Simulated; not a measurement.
# Ga63SiCN63 defect cell: magnetic states, part 3 of 4


DFT PBE, scalar-relativistic, plane waves, PAW. Earlier steps stand in the parts before.

### 5 Single point: no spin, charge +0

It takes the final geometry of step 4.

input.yaml

```yaml
crystal:
  lattice:
    - [12.7600000001, 0.0, 0.0]
    - [-6.38, 11.0504841524, 0.0]
    - [0.0, 0.0, 10.378]
  atoms:
    - { symbol: Si, position: [0.0833333333, 0.1666666667, -0.0014566855] }
    - { symbol: Ga, position: [0.0833333333, 0.1666666667, 0.4966653019] }
    - { symbol: Ga, position: [0.0823400052, 0.4147119239, 0.0007978075] }
    - { symbol: Ga, position: [0.083478321, 0.4165063013, 0.4999043648] }
    - { symbol: Ga, position: [0.083395274, 0.666697637, 1.87934e-05] }
    - { symbol: Ga, position: [0.0831763185, 0.6665881592, 0.5006124403] }
    - { symbol: Ga, position: [0.0823400052, 0.9176280813, 0.0007978075] }
    - { symbol: Ga, position: [0.083478321, 0.9169720198, 0.4999043648] }
    - { symbol: Ga, position: [0.3323719187, 0.1676599948, 0.0007978075] }
    - { symbol: Ga, position: [0.3330279802, 0.166521679, 0.4999043648] }
    - { symbol: Ga, position: [0.3323719187, 0.4147119239, 0.0007978075] }
    - { symbol: Ga, position: [0.3330279802, 0.4165063013, 0.4999043648] }
    - { symbol: Ga, position: [0.3332219313, 0.6664438626, 0.0005973286] }
    - { symbol: Ga, position: [0.3333402399, 0.6666804798, 0.5004798031] }
    - { symbol: Ga, position: [0.3332219313, 0.9167780687, 0.0005973286] }
    - { symbol: Ga, position: [0.3333402399, 0.9166597601, 0.5004798031] }
    - { symbol: Ga, position: [0.583302363, 0.166604726, 1.87934e-05] }
    - { symbol: Ga, position: [0.5834118408, 0.1668236815, 0.5006124403] }
    - { symbol: Ga, position: [0.5833716538, 0.4166858269, 0.0003171929] }
    - { symbol: Ga, position: [0.5833907075, 0.4166953538, 0.5001020773] }
    - { symbol: Ga, position: [0.583302363, 0.666697637, 1.87934e-05] }
    - { symbol: Ga, position: [0.5834118408, 0.6665881592, 0.5006124403] }
    - { symbol: Ga, position: [0.5835561374, 0.9167780687, 0.0005973286] }
    - { symbol: Ga, position: [0.5833195202, 0.9166597601, 0.5004798031] }
    - { symbol: Ga, position: [0.8352880761, 0.1676599948, 0.0007978075] }
    - { symbol: Ga, position: [0.8334936987, 0.166521679, 0.4999043648] }
    - { symbol: Ga, position: [0.8333141731, 0.4166858269, 0.0003171929] }
    - { symbol: Ga, position: [0.8333046462, 0.4166953538, 0.5001020773] }
    - { symbol: Ga, position: [0.8333141731, 0.6666283462, 0.0003171929] }
    - { symbol: Ga, position: [0.8333046462, 0.6666092925, 0.5001020773] }
    - { symbol: Ga, position: [0.8352880761, 0.9176280813, 0.0007978075] }
    - { symbol: Ga, position: [0.8334936987, 0.9169720198, 0.4999043648] }
    - { symbol: Ga, position: [0.1658763394, 0.0841236606, 0.2482535634] }
    - { symbol: Ga, position: [0.1658380539, 0.0841619461, 0.748162902] }
    - { symbol: Ga, position: [0.1658763394, 0.3317526788, 0.2482535634] }
    - { symbol: Ga, position: [0.1658380539, 0.3316761077, 0.748162902] }
    - { symbol: Ga, position: [0.1669894793, 0.5838350929, 0.2506529889] }
    - { symbol: Ga, position: [0.1667971, 0.583212494, 0.7500803838] }
    - { symbol: Ga, position: [0.1669894793, 0.8331543863, 0.2506529889] }
    - { symbol: Ga, position: [0.1667971, 0.833584606, 0.7500803838] }
    - { symbol: Ga, position: [0.4168456137, 0.0830105207, 0.2506529889] }
    - { symbol: Ga, position: [0.416415394, 0.0832029, 0.7500803838] }
    - { symbol: Ga, position: [0.4164903313, 0.3332451656, 0.2503525314] }
    - { symbol: Ga, position: [0.4168419198, 0.3334209599, 0.749760748] }
    - { symbol: Ga, position: [0.4168456137, 0.5838350929, 0.2506529889] }
    - { symbol: Ga, position: [0.416415394, 0.583212494, 0.7500803838] }
    - { symbol: Ga, position: [0.4166666667, 0.8333333333, 0.2506787567] }
    - { symbol: Ga, position: [0.4166666667, 0.8333333333, 0.7502644478] }
    - { symbol: Ga, position: [0.6661649071, 0.0830105207, 0.2506529889] }
    - { symbol: Ga, position: [0.666787506, 0.0832029, 0.7500803838] }
    - { symbol: Ga, position: [0.6666317573, 0.3332635146, 0.2502931132] }
    - { symbol: Ga, position: [0.6666960821, 0.3333921641, 0.7501878517] }
    - { symbol: Ga, position: [0.6666317573, 0.5833682427, 0.2502931132] }
    - { symbol: Ga, position: [0.6666960821, 0.5833039179, 0.7501878517] }
    - { symbol: Ga, position: [0.6661649071, 0.8331543863, 0.2506529889] }
    - { symbol: Ga, position: [0.666787506, 0.833584606, 0.7500803838] }
    - { symbol: Ga, position: [0.9182473212, 0.0841236606, 0.2482535634] }
    - { symbol: Ga, position: [0.9183238923, 0.0841619461, 0.748162902] }
    - { symbol: Ga, position: [0.9167548344, 0.3332451656, 0.2503525314] }
    - { symbol: Ga, position: [0.9165790401, 0.3334209599, 0.749760748] }
    - { symbol: Ga, position: [0.9167364854, 0.5833682427, 0.2502931132] }
    - { symbol: Ga, position: [0.9166078359, 0.5833039179, 0.7501878517] }
    - { symbol: Ga, position: [0.9167548344, 0.8335096687, 0.2503525314] }
    - { symbol: Ga, position: [0.9165790401, 0.8331580802, 0.749760748] }
    - { symbol: C, position: [0.0833333333, 0.1666666667, 0.174776748] }
    - { symbol: "N", position: [0.0833333333, 0.1666666667, 0.6845846338] }
    - { symbol: "N", position: [0.0835999023, 0.4179401659, 0.1883929715] }
    - { symbol: "N", position: [0.0835881628, 0.4162627584, 0.6890239653] }
    - { symbol: "N", position: [0.0834769857, 0.6667384928, 0.1883626222] }
    - { symbol: "N", position: [0.0834442349, 0.6667221175, 0.6890194988] }
    - { symbol: "N", position: [0.0835999023, 0.9156597365, 0.1883929715] }
    - { symbol: "N", position: [0.0835881628, 0.9173254044, 0.6890239653] }
    - { symbol: "N", position: [0.3343402635, 0.1664000977, 0.1883929715] }
    - { symbol: "N", position: [0.3326745956, 0.1664118372, 0.6890239653] }
    - { symbol: "N", position: [0.3343402635, 0.4179401659, 0.1883929715] }
    - { symbol: "N", position: [0.3326745956, 0.4162627584, 0.6890239653] }
    - { symbol: "N", position: [0.3334398405, 0.6668796809, 0.1888378704] }
    - { symbol: "N", position: [0.3333470332, 0.6666940664, 0.6886921884] }
    - { symbol: "N", position: [0.3334398405, 0.9165601595, 0.1888378704] }
    - { symbol: "N", position: [0.3333470332, 0.9166529668, 0.6886921884] }
    - { symbol: "N", position: [0.5832615072, 0.1665230143, 0.1883626222] }
    - { symbol: "N", position: [0.5832778825, 0.1665557651, 0.6890194988] }
    - { symbol: "N", position: [0.5832577784, 0.4166288892, 0.1886829703] }
    - { symbol: "N", position: [0.5832873474, 0.4166436737, 0.6884780117] }
    - { symbol: "N", position: [0.5832615072, 0.6667384928, 0.1883626222] }
    - { symbol: "N", position: [0.5832778825, 0.6667221175, 0.6890194988] }
    - { symbol: "N", position: [0.5831203191, 0.9165601595, 0.1888378704] }
    - { symbol: "N", position: [0.5833059336, 0.9166529668, 0.6886921884] }
    - { symbol: "N", position: [0.8320598341, 0.1664000977, 0.1883929715] }
    - { symbol: "N", position: [0.8337372416, 0.1664118372, 0.6890239653] }
    - { symbol: "N", position: [0.8333711108, 0.4166288892, 0.1886829703] }
    - { symbol: "N", position: [0.8333563263, 0.4166436737, 0.6884780117] }
    - { symbol: "N", position: [0.8333711108, 0.6667422216, 0.1886829703] }
    - { symbol: "N", position: [0.8333563263, 0.6667126526, 0.6884780117] }
    - { symbol: "N", position: [0.8320598341, 0.9156597365, 0.1883929715] }
    - { symbol: "N", position: [0.8337372416, 0.9173254044, 0.6890239653] }
    - { symbol: "N", position: [0.1670117113, 0.0829882887, 0.4371854786] }
    - { symbol: "N", position: [0.1601215545, 0.0898784455, 0.9396384666] }
    - { symbol: "N", position: [0.1670117113, 0.3340234227, 0.4371854786] }
    - { symbol: "N", position: [0.1601215545, 0.3202431089, 0.9396384666] }
    - { symbol: "N", position: [0.1666658334, 0.5834014513, 0.4388351164] }
    - { symbol: "N", position: [0.1665096928, 0.5815343611, 0.9386727412] }
    - { symbol: "N", position: [0.1666658334, 0.8332643821, 0.4388351164] }
    - { symbol: "N", position: [0.1665096928, 0.8349753317, 0.9386727412] }
    - { symbol: "N", position: [0.4167356179, 0.0833341666, 0.4388351164] }
    - { symbol: "N", position: [0.4150246683, 0.0834903072, 0.9386727412] }
    - { symbol: "N", position: [0.4165271139, 0.333263557, 0.4386539847] }
    - { symbol: "N", position: [0.4164004159, 0.333200208, 0.9382290843] }
    - { symbol: "N", position: [0.4167356179, 0.5834014513, 0.4388351164] }
    - { symbol: "N", position: [0.4150246683, 0.5815343611, 0.9386727412] }
    - { symbol: "N", position: [0.4166666667, 0.8333333333, 0.4387642747] }
    - { symbol: "N", position: [0.4166666667, 0.8333333333, 0.9388287638] }
    - { symbol: "N", position: [0.6665985487, 0.0833341666, 0.4388351164] }
    - { symbol: "N", position: [0.6684656389, 0.0834903072, 0.9386727412] }
    - { symbol: "N", position: [0.6666233309, 0.3332466618, 0.438557773] }
    - { symbol: "N", position: [0.6666023867, 0.3332047734, 0.9386342793] }
    - { symbol: "N", position: [0.6666233309, 0.5833766691, 0.438557773] }
    - { symbol: "N", position: [0.6666023867, 0.5833976133, 0.9386342793] }
    - { symbol: "N", position: [0.6665985487, 0.8332643821, 0.4388351164] }
    - { symbol: "N", position: [0.6684656389, 0.8349753317, 0.9386727412] }
    - { symbol: "N", position: [0.9159765773, 0.0829882887, 0.4371854786] }
    - { symbol: "N", position: [0.9297568911, 0.0898784455, 0.9396384666] }
    - { symbol: "N", position: [0.916736443, 0.333263557, 0.4386539847] }
    - { symbol: "N", position: [0.916799792, 0.333200208, 0.9382290843] }
    - { symbol: "N", position: [0.9167533382, 0.5833766691, 0.438557773] }
    - { symbol: "N", position: [0.9167952266, 0.5833976133, 0.9386342793] }
    - { symbol: "N", position: [0.916736443, 0.8334728861, 0.4386539847] }
    - { symbol: "N", position: [0.916799792, 0.8335995841, 0.9382290843] }
scf:
  occupations: { method: fixed }
output:
  forces: true
  stress: false
  eigenvalues: true
  efg: {}
hamiltonian:
  xc: pbe
kpoints:
  mp_grid: { grid: [1, 1, 1] }
basis:
  ecutwfc: 450
```

Run with:

```
> dft run input.yaml --threads 8 --pin off --max-ram 24576MiB --backend cpu --events-out ev --progress --plain --runs-dir out
```

Output, shortened:

```text
[...]
SCF converged after 8 iterations
Free energy (F): -263463.515890 eV
[...]
E sigma→0 (E₀):  -263463.515890 eV
Fermi energy:    9.878420 eV
[...]
--- Forces (eV/Å), atoms counted from 1 ---
  atom   1  Si    -0.00000000     0.00000000     0.60820762
  atom   2  Ga    -0.00000000     0.00000000    -0.16870938
  atom   3  Ga     0.04991075    -0.04631874     0.16856354
[...]
            electrostatic potential = -518.038749 V   contact ρ = none
[...]
            electrostatic potential = -517.977604 V   contact ρ = none
[...]
            electrostatic potential = -518.017670 V   contact ρ = none
[...]
            electrostatic potential = -517.978938 V   contact ρ = none
[...]
            electrostatic potential = -518.038749 V   contact ρ = none
[...]
            electrostatic potential = -517.977604 V   contact ρ = none
--- Band table (eV) ---
[...]
```

It took 18 s on 8 threads of Intel Xeon Platinum 8259CL at 2.50GHz (Skylake/Cascade Lake), shared host; peak memory 3 GiB.

### 6 Single point: total moment held at 1 μB, charge +1

It takes the final geometry of step 3.

input.yaml

```yaml
crystal:
  lattice:
    - [12.7600000001, 0.0, 0.0]
    - [-6.38, 11.0504841524, 0.0]
    - [0.0, 0.0, 10.378]
  atoms:
    - { symbol: Si, position: [0.0833333333, 0.1666666667, 0.0001418064] }
    - { symbol: Ga, position: [0.0833333333, 0.1666666667, 0.4962026325] }
    - { symbol: Ga, position: [0.0824097836, 0.4146359325, 0.0014018169] }
    - { symbol: Ga, position: [0.0837018516, 0.4164142479, 0.4995124671] }
    - { symbol: Ga, position: [0.0834991483, 0.6667495742, 0.0003298617] }
    - { symbol: Ga, position: [0.083355952, 0.666677976, 0.5004060201] }
    - { symbol: Ga, position: [0.0824097836, 0.917773851, 0.0014018169] }
    - { symbol: Ga, position: [0.0837018516, 0.9172876037, 0.4995124671] }
    - { symbol: Ga, position: [0.332226149, 0.1675902164, 0.0014018169] }
    - { symbol: Ga, position: [0.3327123963, 0.1662981484, 0.4995124671] }
    - { symbol: Ga, position: [0.332226149, 0.4146359325, 0.0014018169] }
    - { symbol: Ga, position: [0.3327123963, 0.4164142479, 0.4995124671] }
    - { symbol: Ga, position: [0.3332187769, 0.6664375539, 0.000744126] }
    - { symbol: Ga, position: [0.3333274038, 0.6666548077, 0.5001959602] }
    - { symbol: Ga, position: [0.3332187769, 0.9167812231, 0.000744126] }
    - { symbol: Ga, position: [0.3333274038, 0.9166725962, 0.5001959602] }
    - { symbol: Ga, position: [0.5832504258, 0.1665008517, 0.0003298617] }
    - { symbol: Ga, position: [0.583322024, 0.166644048, 0.5004060201] }
    - { symbol: Ga, position: [0.5832820666, 0.4166410333, 0.0005787482] }
    - { symbol: Ga, position: [0.583212761, 0.4166063805, 0.4998804333] }
    - { symbol: Ga, position: [0.5832504258, 0.6667495742, 0.0003298617] }
    - { symbol: Ga, position: [0.583322024, 0.666677976, 0.5004060201] }
    - { symbol: Ga, position: [0.5835624461, 0.9167812231, 0.000744126] }
    - { symbol: Ga, position: [0.5833451923, 0.9166725962, 0.5001959602] }
    - { symbol: Ga, position: [0.8353640675, 0.1675902164, 0.0014018169] }
    - { symbol: Ga, position: [0.8335857521, 0.1662981484, 0.4995124671] }
    - { symbol: Ga, position: [0.8333589667, 0.4166410333, 0.0005787482] }
    - { symbol: Ga, position: [0.8333936195, 0.4166063805, 0.4998804333] }
    - { symbol: Ga, position: [0.8333589667, 0.6667179334, 0.0005787482] }
    - { symbol: Ga, position: [0.8333936195, 0.666787239, 0.4998804333] }
    - { symbol: Ga, position: [0.8353640675, 0.917773851, 0.0014018169] }
    - { symbol: Ga, position: [0.8335857521, 0.9172876037, 0.4995124671] }
    - { symbol: Ga, position: [0.1653578753, 0.0846421247, 0.2471274136] }
    - { symbol: Ga, position: [0.165765686, 0.084234314, 0.7484759867] }
    - { symbol: Ga, position: [0.1653578753, 0.3307157506, 0.2471274136] }
    - { symbol: Ga, position: [0.165765686, 0.331531372, 0.7484759867] }
    - { symbol: Ga, position: [0.1667681166, 0.5836024116, 0.2503320795] }
    - { symbol: Ga, position: [0.1667484851, 0.5830968584, 0.7500939231] }
    - { symbol: Ga, position: [0.1667681166, 0.833165705, 0.2503320795] }
    - { symbol: Ga, position: [0.1667484851, 0.8336516267, 0.7500939231] }
    - { symbol: Ga, position: [0.416834295, 0.0832318834, 0.2503320795] }
    - { symbol: Ga, position: [0.4163483733, 0.0832515149, 0.7500939231] }
    - { symbol: Ga, position: [0.4160406282, 0.3330203141, 0.2499895909] }
    - { symbol: Ga, position: [0.4166524469, 0.3333262235, 0.7498103067] }
    - { symbol: Ga, position: [0.416834295, 0.5836024116, 0.2503320795] }
    - { symbol: Ga, position: [0.4163483733, 0.5830968584, 0.7500939231] }
    - { symbol: Ga, position: [0.4166666667, 0.8333333333, 0.2504280672] }
    - { symbol: Ga, position: [0.4166666667, 0.8333333333, 0.7502458849] }
    - { symbol: Ga, position: [0.6663975884, 0.0832318834, 0.2503320795] }
    - { symbol: Ga, position: [0.6669031416, 0.0832515149, 0.7500939231] }
    - { symbol: Ga, position: [0.6665751007, 0.3331502014, 0.2500749235] }
    - { symbol: Ga, position: [0.6666793778, 0.3333587556, 0.7502169341] }
    - { symbol: Ga, position: [0.6665751007, 0.5834248993, 0.2500749235] }
    - { symbol: Ga, position: [0.6666793778, 0.5833206222, 0.7502169341] }
    - { symbol: Ga, position: [0.6663975884, 0.833165705, 0.2503320795] }
    - { symbol: Ga, position: [0.6669031416, 0.8336516267, 0.7500939231] }
    - { symbol: Ga, position: [0.9192842494, 0.0846421247, 0.2471274136] }
    - { symbol: Ga, position: [0.918468628, 0.084234314, 0.7484759867] }
    - { symbol: Ga, position: [0.9169796859, 0.3330203141, 0.2499895909] }
    - { symbol: Ga, position: [0.9166737765, 0.3333262235, 0.7498103067] }
    - { symbol: Ga, position: [0.9168497986, 0.5834248993, 0.2500749235] }
    - { symbol: Ga, position: [0.9166412444, 0.5833206222, 0.7502169341] }
    - { symbol: Ga, position: [0.9169796859, 0.8339593718, 0.2499895909] }
    - { symbol: Ga, position: [0.9166737765, 0.8333475531, 0.7498103067] }
    - { symbol: C, position: [0.0833333333, 0.1666666667, 0.1751155801] }
    - { symbol: "N", position: [0.0833333333, 0.1666666667, 0.6847175686] }
    - { symbol: "N", position: [0.083710337, 0.4184010028, 0.188532853] }
    - { symbol: "N", position: [0.083605173, 0.4162410532, 0.6890484107] }
    - { symbol: "N", position: [0.0835260375, 0.6667630187, 0.1884193057] }
    - { symbol: "N", position: [0.08343711, 0.666718555, 0.6891114524] }
    - { symbol: "N", position: [0.083710337, 0.9153093341, 0.188532853] }
    - { symbol: "N", position: [0.083605173, 0.9173641199, 0.6890484107] }
    - { symbol: "N", position: [0.3346906659, 0.166289663, 0.188532853] }
    - { symbol: "N", position: [0.3326358801, 0.166394827, 0.6890484107] }
    - { symbol: "N", position: [0.3346906659, 0.4184010028, 0.188532853] }
    - { symbol: "N", position: [0.3326358801, 0.4162410532, 0.6890484107] }
    - { symbol: "N", position: [0.3334765367, 0.6669530735, 0.1888461836] }
    - { symbol: "N", position: [0.333348993, 0.6666979861, 0.6887178719] }
    - { symbol: "N", position: [0.3334765367, 0.9165234633, 0.1888461836] }
    - { symbol: "N", position: [0.333348993, 0.916651007, 0.6887178719] }
    - { symbol: "N", position: [0.5832369813, 0.1664739625, 0.1884193057] }
    - { symbol: "N", position: [0.583281445, 0.16656289, 0.6891114524] }
    - { symbol: "N", position: [0.5832806153, 0.4166403076, 0.188764026] }
    - { symbol: "N", position: [0.5832623516, 0.4166311758, 0.6885410083] }
    - { symbol: "N", position: [0.5832369813, 0.6667630187, 0.1884193057] }
    - { symbol: "N", position: [0.583281445, 0.666718555, 0.6891114524] }
    - { symbol: "N", position: [0.5830469265, 0.9165234633, 0.1888461836] }
    - { symbol: "N", position: [0.5833020139, 0.916651007, 0.6887178719] }
    - { symbol: "N", position: [0.8315989972, 0.166289663, 0.188532853] }
    - { symbol: "N", position: [0.8337589468, 0.166394827, 0.6890484107] }
    - { symbol: "N", position: [0.8333596924, 0.4166403076, 0.188764026] }
    - { symbol: "N", position: [0.8333688242, 0.4166311758, 0.6885410083] }
    - { symbol: "N", position: [0.8333596924, 0.6667193847, 0.188764026] }
    - { symbol: "N", position: [0.8333688242, 0.6667376484, 0.6885410083] }
    - { symbol: "N", position: [0.8315989972, 0.9153093341, 0.188532853] }
    - { symbol: "N", position: [0.8337589468, 0.9173641199, 0.6890484107] }
    - { symbol: "N", position: [0.16699292, 0.08300708, 0.4372818327] }
    - { symbol: "N", position: [0.1600379355, 0.0899620645, 0.9396671009] }
    - { symbol: "N", position: [0.16699292, 0.33398584, 0.4372818327] }
    - { symbol: "N", position: [0.1600379355, 0.3200758711, 0.9396671009] }
    - { symbol: "N", position: [0.1666328517, 0.5834081288, 0.4389595473] }
    - { symbol: "N", position: [0.1664956143, 0.581532828, 0.9386078873] }
    - { symbol: "N", position: [0.1666328517, 0.8332247229, 0.4389595473] }
    - { symbol: "N", position: [0.1664956143, 0.8349627862, 0.9386078873] }
    - { symbol: "N", position: [0.4167752771, 0.0833671483, 0.4389595473] }
    - { symbol: "N", position: [0.4150372138, 0.0835043857, 0.9386078873] }
    - { symbol: "N", position: [0.4165132905, 0.3332566453, 0.4387277947] }
    - { symbol: "N", position: [0.4164142397, 0.3332071199, 0.9382099909] }
    - { symbol: "N", position: [0.4167752771, 0.5834081288, 0.4389595473] }
    - { symbol: "N", position: [0.4150372138, 0.581532828, 0.9386078873] }
    - { symbol: "N", position: [0.4166666667, 0.8333333333, 0.4388457117] }
    - { symbol: "N", position: [0.4166666667, 0.8333333333, 0.9387536609] }
    - { symbol: "N", position: [0.6665918712, 0.0833671483, 0.4389595473] }
    - { symbol: "N", position: [0.668467172, 0.0835043857, 0.9386078873] }
    - { symbol: "N", position: [0.6666273244, 0.3332546489, 0.4386443888] }
    - { symbol: "N", position: [0.6666118717, 0.3332237434, 0.9386437983] }
    - { symbol: "N", position: [0.6666273244, 0.5833726756, 0.4386443888] }
    - { symbol: "N", position: [0.6666118717, 0.5833881283, 0.9386437983] }
    - { symbol: "N", position: [0.6665918712, 0.8332247229, 0.4389595473] }
    - { symbol: "N", position: [0.668467172, 0.8349627862, 0.9386078873] }
    - { symbol: "N", position: [0.91601416, 0.08300708, 0.4372818327] }
    - { symbol: "N", position: [0.9299241289, 0.0899620645, 0.9396671009] }
    - { symbol: "N", position: [0.9167433547, 0.3332566453, 0.4387277947] }
    - { symbol: "N", position: [0.9167928801, 0.3332071199, 0.9382099909] }
    - { symbol: "N", position: [0.9167453511, 0.5833726756, 0.4386443888] }
    - { symbol: "N", position: [0.9167762566, 0.5833881283, 0.9386437983] }
    - { symbol: "N", position: [0.9167433547, 0.8334867095, 0.4387277947] }
    - { symbol: "N", position: [0.9167928801, 0.8335857603, 0.9382099909] }
total_charge: 1
scf:
  occupations: { method: fixed }
output:
  forces: true
  stress: false
  eigenvalues: true
  efg: {}
  charged_corrections: { epsilon: 10.0 }
hamiltonian:
  xc: pbe
kpoints:
  mp_grid: { grid: [1, 1, 1] }
basis:
  ecutwfc: 450
magnetization:
  spin_polarized: true
  initial_magnetization: 1
  spin_locking: { lock_magnetization: hard }
```

Run with:

```
> dft run input.yaml --threads 8 --pin off --max-ram 24576MiB --backend cpu --events-out ev --progress --plain --runs-dir out
```

Output, shortened:

```text
Warning: RAYON_NUM_THREADS=8 ignored (pool sized by the plan → 8); use --threads N
[...]
[... 6 set-up lines as earlier in the session ...]
[...]
Crystal: 128 atoms, lattice volume = 1463.341 Å³
[...]
WARN: a fill by count may have filled part of one level: at k-index 0 in the ↓ solve channel the highest filled band, 9.719908 eV, and the lowest empty band, 9.719908 eV, stand 1.243e-14 eV apart, within the solve's uncertainty, 3.162e-4 eV. If they are one level, whatever splits it, [...]
            electrostatic potential = -518.006108 V   contact ρ = 1413.728380 e/Å³   contact ρ_s (e/Å³): all electrons +0.003556, valence +0.014783
[...]
            electrostatic potential = -517.985677 V   contact ρ = 1413.707376 e/Å³   contact ρ_s (e/Å³): all electrons +0.000518, valence +0.006546
--- Charged-cell corrections in eV (Makov–Payne, q = +1.000 e, ε = 10.000) ---
  F (periodic)     = -263473.292972  (uncorrected; the corrections below are reported, never added to it)
[...]
  F Makov-Payne    = -263473.112598  (F + E_corr1; no measured alignment; for a localised charge, not one spread in a band: unchecked)
--- Band table (eV) ---
[...]
```

Run time: 58 s. Hardware: 8 threads of Intel Xeon Platinum 8259CL at 2.50GHz (Skylake/Cascade Lake), shared host; peak memory 5.4 GiB.

[end of part 3 of 4]
